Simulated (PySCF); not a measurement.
# One shape, several levels: IF5 (iodine pentafluoride)

Wanted: a comparison of 6 runs (CAM-B3LYP/def2-SVP, PBE/def2-SVP, PBE0/def2-SVP, TPSS/def2-SVP, wB97X/def2-SVP, CCSD(T)/def2-SVP) of IF5 (iodine pentafluoride). 

The calculation is run with PySCF 2.14.0.

1 further run of the same task is left out (set aside as unsound or not needed).

**1. The molecule**

The species is IF5 (6 atoms), meant as a singlet with charge 0. As SMILES, `FI(F)(F)(F)F`. The shape is that of a GFN2-xTB optimisation.

Bond lengths: F1–I2 1.940 Å, I2–F3 1.939 Å, I2–F4 1.940 Å, I2–F5 1.940 Å, I2–F6 1.875 Å. Angles: F1–I2–F3 88.0°, F1–I2–F4 158.2°, F1–I2–F5 88.0°, F1–I2–F6 79.2°, F3–I2–F4 88.0°, F3–I2–F5 158.3°, F3–I2–F6 79.2°, F4–I2–F5 87.9°, F4–I2–F6 79.0°, F5–I2–F6 79.1°.

**2. The energy at CAM-B3LYP/def2-SVP (core potential) (run 1)**

calc.py reads:

```python
from pyscf import gto, dft

system = gto.M(
    atom='''
F   -1.030150   0.893540  -1.344550
I   -0.015200  -0.429320  -0.353520
F   -1.610120  -0.767580   0.696720
F    1.020000  -1.186550   1.102150
F    1.599630   0.472460  -0.938610
F    0.035850   1.017440   0.837820
''',
    max_memory=1860,
    ecp={'I': 'def2-svp'},
    verbose=3,
    basis='def2-svp',
    spin=0,
)

mf = dft.RKS(system, xc='cam-b3lyp')
mf.conv_tol = 1e-10
mf.grids.level = 5
mf.kernel()
if not mf.converged:
    mf = mf.newton().run(mf.mo_coeff, mf.mo_occ)

e_tot = mf.e_tot
print('E(%s) = %.9f' % ('CAM-B3LYP', e_tot))
```

Started as:

```
$ OMP_NUM_THREADS=1 python calc.py
```

Log:

```text
converged SCF energy = -796.217153479469
E(CAM-B3LYP) = -796.217153479
```

Wall time 37 s (1 thread of Intel Xeon at 2.70GHz, shared host); peak memory 0.51 GiB.

**3. A single-point energy at PBE/def2-SVP (core potential) (run 2)**

job.py reads:

```python
from pyscf import gto, dft

molecule = gto.Mole()
molecule.atom = [
    ('F', (-1.030150, 0.893540, -1.344550)),
    ('I', (-0.015200, -0.429320, -0.353520)),
    ('F', (-1.610120, -0.767580, 0.696720)),
    ('F', (1.020000, -1.186550, 1.102150)),
    ('F', (1.599630, 0.472460, -0.938610)),
    ('F', (0.035850, 1.017440, 0.837820)),
]
molecule.spin = 0
molecule.max_memory = 1860
molecule.verbose = 3
molecule.basis = 'def2-svp'
molecule.ecp = {'I': 'def2-svp'}
molecule.build()

ks = dft.RKS(molecule)
ks.xc = 'pbe'
ks.conv_tol = 1e-10
ks.grids.level = 5
ks.kernel()
if not ks.converged:
    ks = ks.newton().run(ks.mo_coeff, ks.mo_occ)

e_tot = ks.e_tot
print('E(%s) = %.9f' % ('PBE', e_tot))
```

Started as:

```
$ OMP_NUM_THREADS=1 python job.py
```

Log:

```text
converged SCF energy = -795.894660713837
E(PBE) = -795.894660714
```

Wall time 29 s (1 thread of Intel Xeon at 2.70GHz, shared host); peak memory 0.51 GiB.

Runs 3 to 5 aren't shown in full; the table further down has their settings and results.

**4. A single-point energy at CCSD(T)/def2-SVP (core potential) (run 6)**

run.py reads:

```python
# iodine pentafluoride
from pyscf import gto, scf, cc

molecule = gto.M(
    atom='''
F       -1.030150       0.893540      -1.344550
I       -0.015200      -0.429320      -0.353520
F       -1.610120      -0.767580       0.696720
F        1.020000      -1.186550       1.102150
F        1.599630       0.472460      -0.938610
F        0.035850       1.017440       0.837820
''',
    verbose=3,
    ecp={'I': 'def2-svp'},
    max_memory=1860,
    spin=0,
    basis='def2-svp',
)

hf = scf.RHF(molecule)
hf.conv_tol = 1e-10
hf.kernel()
if not hf.converged:
    hf = hf.newton().run(hf.mo_coeff, hf.mo_occ)

mycc = cc.CCSD(hf, frozen=9)
mycc.kernel()
e_t = mycc.ccsd_t()
etot = mycc.e_tot + e_t
print('Final energy', etot)
```

Started as:

```
$ OMP_NUM_THREADS=1 python run.py
```

Log:

```text
converged SCF energy = -793.160336990491
E(CCSD) = -794.2868788427556  E_corr = -1.126541852264224
CCSD(T) correction = -0.025463990499026
Final energy -794.3123428332547
```

Wall time 2.1 min (1 thread of Intel Xeon at 2.70GHz, shared host); peak memory 0.76 GiB.

**5. Overview of the runs**

```tsv
run	level	integration grid	frozen core orbitals	energy (Eh)	dipole moment (D) of the reference	HOMO energy (eV)	LUMO energy (eV)	wall time
1	CAM-B3LYP/def2-SVP (core potential)	5	–	-796.217153	3.90	-12.22	-1.89	37 s
2	PBE/def2-SVP (core potential)	5	–	-795.894661	3.51	-9.11	-3.72	29 s
3	PBE0/def2-SVP (core potential)	5	–	-795.878567	3.83	-10.94	-3.03	25 s
4	TPSS/def2-SVP (core potential)	5	–	-796.283705	3.56	-9.28	-3.68	53 s
5	wB97X/def2-SVP (core potential)	5	–	-796.267178	3.96	-13.19	-0.78	34 s
6	CCSD(T)/def2-SVP (core potential)	–	9	-794.312343	4.49	-14.98	0.65	2.1 min
```

**6. Summary of results**

| quantity | value |
| --- | --- |
| run 6: total energy | -794.31234 Eh |
| run 6: dipole moment (Hartree–Fock density) | 4.49 D |
| run 6: HOMO energy (Hartree–Fock orbitals) | -14.98 eV |
| run 6: LUMO energy (Hartree–Fock orbitals) | 0.65 eV |
| run 6: HOMO–LUMO gap (Hartree–Fock orbitals) | 15.63 eV |
| run 6: correlation energy (9 core orbitals frozen) | -1152.0 mEh |
| run 6: (T) correction | -25.46 mEh |
| run 6: T1 diagnostic | 0.014 |

**Reading.** Over runs 1, 2, 3, 4, 5 the dipole moment (its size) runs from 3.51 D (PBE/def2-SVP) to 3.96 D (wB97X/def2-SVP). Over runs 1, 2, 3, 4, 5 the HOMO–LUMO gap runs from 5.39 eV (PBE/def2-SVP) to 12.41 eV (wB97X/def2-SVP). Totals of different functionals can't be ranked against each other. All runs together took 5.1 min, the longest 2.1 min.
